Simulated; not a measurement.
# H3SeSi (charge -1): molecular dynamics, part 2 of 2

Purpose: to follow the molecule's vibrations and see whether its bonds hold. The start is relaxed first. Runs: 150 steps of 0.25 fs at constant energy, with velocities drawn for 700 K; 120 steps of 4 fs under a Nosé-Hoover thermostat at 500 K. SMILES of the start: [SiH2-][SeH].

RKS revPBE-D4/def2-SVP.

## Step 6: Frames from the trajectory

Extended XYZ, with forces in eV/Å:

```xyz
5
time_fs=4.8 T=284 dE=0.1617
Si    0.279   -1.157    0.243    1.016   -0.262    1.208
Se    1.204    1.110    0.065    1.553   -0.957    0.558
H    -0.971   -0.832    1.115   -0.117    0.138   -0.050
H    -0.408   -1.058   -1.049   -0.874    0.051   -1.244
H     0.041    1.843   -0.261   -1.578    1.030   -0.473
5
time_fs=9.5 T=234 dE=0.1811
Si    0.279   -1.158    0.249    0.081   -0.002   -0.641
Se    1.207    1.109    0.064   -1.634    0.769   -0.170
H    -0.994   -0.872    1.124    0.007    0.165   -0.172
H    -0.436   -0.997   -1.191    0.027   -0.221    0.647
H    -0.155    1.916   -0.288    1.519   -0.711    0.336
5
time_fs=14.0 T=350 dE=0.1360
Si    0.280   -1.159    0.252   -0.245    0.006   -1.053
Se    1.206    1.110    0.064   -0.937    0.456    0.026
H    -1.015   -0.876    1.101    0.058    0.188   -0.138
H    -0.473   -0.979   -1.235    0.269   -0.291    1.004
H    -0.102    1.877   -0.263    0.855   -0.359    0.161
5
time_fs=18.8 T=265 dE=0.1691
Si    0.280   -1.161    0.248    0.144   -0.137    0.030
Se    1.205    1.112    0.064    2.326   -1.349    0.756
H    -1.027   -0.842    1.051    0.039    0.157    0.067
H    -0.466   -1.016   -1.096   -0.162   -0.119   -0.230
H     0.047    1.811   -0.224   -2.348    1.448   -0.625
5
time_fs=23.5 T=344 dE=0.1383
Si    0.282   -1.164    0.245    0.425    0.037    0.937
Se    1.207    1.111    0.065   -1.260    0.632   -0.233
H    -1.028   -0.776    1.014    0.127    0.012    0.219
H    -0.499   -1.080   -1.012   -0.486   -0.036   -1.187
H    -0.109    1.939   -0.270    1.195   -0.645    0.263
5
time_fs=28.0 T=388 dE=0.1213
Si    0.285   -1.166    0.246   -0.599    0.209   -0.486
Se    1.206    1.111    0.066   -1.289    0.702   -0.359
H    -1.005   -0.710    1.019    0.146   -0.099    0.133
H    -0.600   -1.149   -1.118    0.480   -0.037    0.393
H    -0.097    1.976   -0.279    1.261   -0.775    0.320
5
time_fs=32.8 T=150 dE=0.2138
Si    0.285   -1.167    0.245   -0.615    0.076   -0.709
Se    1.203    1.113    0.066    2.264   -1.503    0.478
H    -0.955   -0.660    1.052   -0.047   -0.130    0.030
H    -0.623   -1.226   -1.171    0.579    0.128    0.779
H     0.104    1.903   -0.243   -2.182    1.428   -0.578
5
time_fs=37.5 T=568 dE=0.0513
Si    0.280   -1.167    0.239    0.224    0.207    0.373
Se    1.205    1.112    0.067   -0.423    0.250   -0.314
H    -0.913   -0.640    1.092   -0.148   -0.210   -0.045
H    -0.533   -1.278   -1.077   -0.118    0.174   -0.168
H     0.010    2.019   -0.284    0.466   -0.421    0.154
```

On run 1: The temperature starts at 700 K and averages 377 K in the second half, where it ranges from 114 to 612 K; a mean near half the start is what vibrations about a minimum give, since they share energy equally between motion and strain. The total energy strays from its start by at most 0.12 meV/atom, 0.4 % of the mean kinetic energy, which is good for a step of 0.25 fs. The bonding pattern survives the run.

## Step 7: Run 2

120 steps of 4 fs under a Nosé-Hoover thermostat at 500 K, from the relaxed start.

input.yaml reads:

```yaml
crystal:
  periodic: [false, false, false]
  atoms:
    - { symbol: Si, position_ang: [0.284464, -1.156717, 0.24289] }
    - { symbol: Se, position_ang: [1.203737, 1.10875, 0.065914] }
    - { symbol: H, position_ang: [-0.969489, -0.765466, 1.09435] }
    - { symbol: H, position_ang: [-0.526399, -1.116331, -1.095515] }
    - { symbol: H, position_ang: [0.007676, 1.929763, -0.30764] }
total_charge: -1
basis:
  gaussian: { orbitals: def2-SVP }
hamiltonian:
  xc: revpbe
  dispersion: d4
md:
  timestep: 4.0
  n_steps: 120
  ensemble: nvt_nose_hoover
  temperature: 500.0
  initial_velocities: maxwell_boltzmann
  seed: 201201
scf:
  lower_state_search: "off"
```

The run is started by

```
dft run input.yaml --threads 1 --pin off --max-ram 2048MiB --backend cpu --events-out ev --progress --plain --runs-dir out
```

What it wrote (excerpt; [...] marks lines left out):

```text
Warning: RAYON_NUM_THREADS=1 ignored (pool sized by the plan → 1); use --threads N
[...]
Functional definition: revPBE
[...]
716 factors; their error is unknown
[...]
mean field -73259.29211359 eV, -2692.2293282428 hartree, gradient 1.8e-6 eV, S^2 0.000000; 0 other end points of the search recorded, 0 dependent functions left out
[...]
reference -73259.29214889 eV, -2692.2293295402 hartree; 26, 26 occupied and 39, 39 virtual orbitals, 716 factors
md step     0: t =     0.00 fs  T =   500.0 K  F+E_penalty+E_count = -73259.63263730 eV  E_kin = 0.193890 eV  conserved = -73259.43874730 eV  (16 SCF iters)
[...]
md step    15: t =    60.00 fs  T =   398.3 K  F+E_penalty+E_count = -73259.31416109 eV  E_kin = 0.154468 eV  conserved = -73259.17815154 eV  (18 SCF iters, 15 dispersion substeps)
[...]
md step    30: t =   120.00 fs  T =  4622.1 K  F+E_penalty+E_count = -73257.43115324 eV  E_kin = 1.792346 eV  conserved = -73225.48457334 eV  (22 SCF iters, 63 dispersion substeps)
[...]
md step    45: t =   180.00 fs  T =   346.3 K  F+E_penalty+E_count = -73257.56354917 eV  E_kin = 0.134294 eV  conserved = -73225.51203040 eV  (22 SCF iters, 65 dispersion substeps)
[...]
md step    58: t =   232.00 fs  T =   104.1 K  F+E_penalty+E_count = -73257.58053518 eV  E_kin = 0.040376 eV  conserved = -73225.51495332 eV  (22 SCF iters, 65 dispersion substeps)
md step    59: t =   236.00 fs  T =    98.6 K  F+E_penalty+E_count = -73257.58142486 eV  E_kin = 0.038238 eV  conserved = -73225.51472598 eV  (22 SCF iters, 65 dispersion substeps)
```

## Step 8: The output, continued: dynamics from the start

Output, continued (excerpt; [...] marks lines left out):

```text
md step    60: t =   240.00 fs  T =    97.1 K  F+E_penalty+E_count = -73257.58548575 eV  E_kin = 0.037664 eV  conserved = -73225.51634484 eV  (22 SCF iters, 65 dispersion substeps)
[...]
md step    75: t =   300.00 fs  T =    53.1 K  F+E_penalty+E_count = -73257.59361059 eV  E_kin = 0.020573 eV  conserved = -73225.51576796 eV  (22 SCF iters, 19 dispersion substeps)
[...]
md step    90: t =   360.00 fs  T =    73.3 K  F+E_penalty+E_count = -73257.60645577 eV  E_kin = 0.028431 eV  conserved = -73225.51640709 eV  (22 SCF iters, 19 dispersion substeps)
[...]
md step   105: t =   420.00 fs  T =   144.4 K  F+E_penalty+E_count = -73257.61640945 eV  E_kin = 0.055994 eV  conserved = -73225.51561458 eV  (22 SCF iters, 11 dispersion substeps)
[...]
md step   119: t =   476.00 fs  T =   313.8 K  F+E_penalty+E_count = -73257.61307044 eV  E_kin = 0.121703 eV  conserved = -73225.51554946 eV  (22 SCF iters, 11 dispersion substeps)
[...]
md step   120: t =   480.00 fs  T =   342.5 K  F+E_penalty+E_count = -73257.61521856 eV  E_kin = 0.132805 eV  conserved = -73225.51546672 eV  (22 SCF iters, 11 dispersion substeps)
Total energy: -73257.61526674 eV, -2692.1677052576 hartree
Atom 0 at     0.306286    -0.906951     0.175922 Å, force    -0.100928    -0.083456    -0.211773 eV/Å
Atom 1 at     1.462504     0.872065    -0.002793 Å, force     0.271471     0.406974    -0.022906 eV/Å
Atom 2 at    -0.653315    -1.138663     1.302020 Å, force    -0.145020    -0.150211     0.196343 eV/Å
Atom 3 at     0.741787    -2.209451    -0.441994 Å, force    -0.021827    -0.175591     0.037389 eV/Å
Atom 4 at   -22.457575    14.979958     6.079848 Å, force    -0.003697     0.002283     0.000947 eV/Å
Dipole moment:    11.337688    -7.156296    -2.873702 e Å
Checks for a lower state left out: stability, starts, cluster_reference, orbital_swaps, neighbouring_geometries, increment
```

Run time: 97 s. Hardware: 1 thread of an Arm CPU, shared host; peak memory 0.1 GiB.

## Step 9: Frames and traces

The trajectory, every 5 steps (energies from step 0):

```
time (fs)  T (K)  potential energy change (meV/atom)  conserved energy change (meV/atom)
      0.0    500                                 0.0                                0.00
     20.0    190                                34.5                               10.23
     40.0   1369                               179.2                              244.89
     60.0    398                                63.7                               52.12
     80.0   1597                                36.1                              117.44
    100.0  19843                               553.7                             6792.37
    120.0   4622                               440.3                             6790.83
    140.0   1427                               428.5                             6786.30
    160.0    553                               422.2                             6786.01
    180.0    346                               413.8                             6785.34
    200.0    181                               412.9                             6784.75
    220.0    140                               409.7                             6784.34
    240.0     97                               409.4                             6784.48
    260.0     67                               409.5                             6784.75
    280.0     82                               406.8                             6784.76
    300.0     53                               407.8                             6784.60
    320.0     79                               405.0                             6784.38
    340.0     62                               406.0                             6784.38
    360.0     73                               405.2                             6784.47
    380.0     81                               405.3                             6784.62
    400.0     86                               406.0                             6784.70
    420.0    144                               403.2                             6784.63
    440.0    165                               404.5                             6784.52
    460.0    265                               401.8                             6784.42
    480.0    342                               403.5                             6784.66
```

time (fs), T (K) and a bar:
```
      0.0        500 #
     20.0        190 
     40.0       1369 ###
     64.0        676 #
     84.0      14810 ##############################
    104.0      15046 ##############################
    124.0       3451 #######
    148.0       1067 ##
    168.0        370 #
    188.0        275 
    208.0        136 
    228.0        108 
    252.0         98 
    272.0         68 
    292.0         61 
    312.0         60 
    332.0         63 
    356.0         79 
    376.0         82 
    396.0         87 
    416.0        133 
    440.0        165 
    460.0        265 
    480.0        342 #
```

Bonds that form or break, judged by distance (formed within 1.15 times the sum of covalent radii and held on average over 12 fs, broken when stretched by half; pairs already stretched at the start don't count as bonds):

```
time (fs)    bond   event
     88.0  Se2–H5  breaks
```

Reading of run 2. The run blows up, reaching 70137 K, so it describes no real motion.

## Step 10: Summary of results

What follows sums up all 2 parts.

| quantity | value |
| --- | --- |
| relaxation of the start | 6 moves, 0.873 eV lower |
| run 1: length | 150 steps of 0.25 fs |
| run 1: temperature, first and last step | 700 and 568 K |
| run 1: temperature, second half | mean 377 K, from 114 to 612 K |
| run 1: potential energy, second half | +25 meV/atom from this run's first step |
| run 1: largest change of the total energy | 0.12 meV/atom |
| run 1: bonds formed or broken | 0 |
| run 2: length | 120 steps of 4 fs |
| run 2: temperature, first and last step | 500 and 342 K |
| run 2: temperature, second half | mean 115 K, from 50 to 342 K |
| run 2: potential energy, second half | +406 meV/atom from this run's first step |
| run 2: largest change of the conserved energy | 6819.96 meV/atom |
| run 2: bonds formed or broken | 1 |

What this shows: Mean temperatures of the second halves: 377 K, none that means anything (unstable run). Bonds changed in run 2 (an artefact of the unstable or too long step). 480 fs on 5 atoms is far too short and small for converged averages. The nuclei move classically, without zero-point motion, which matters most for hydrogen.
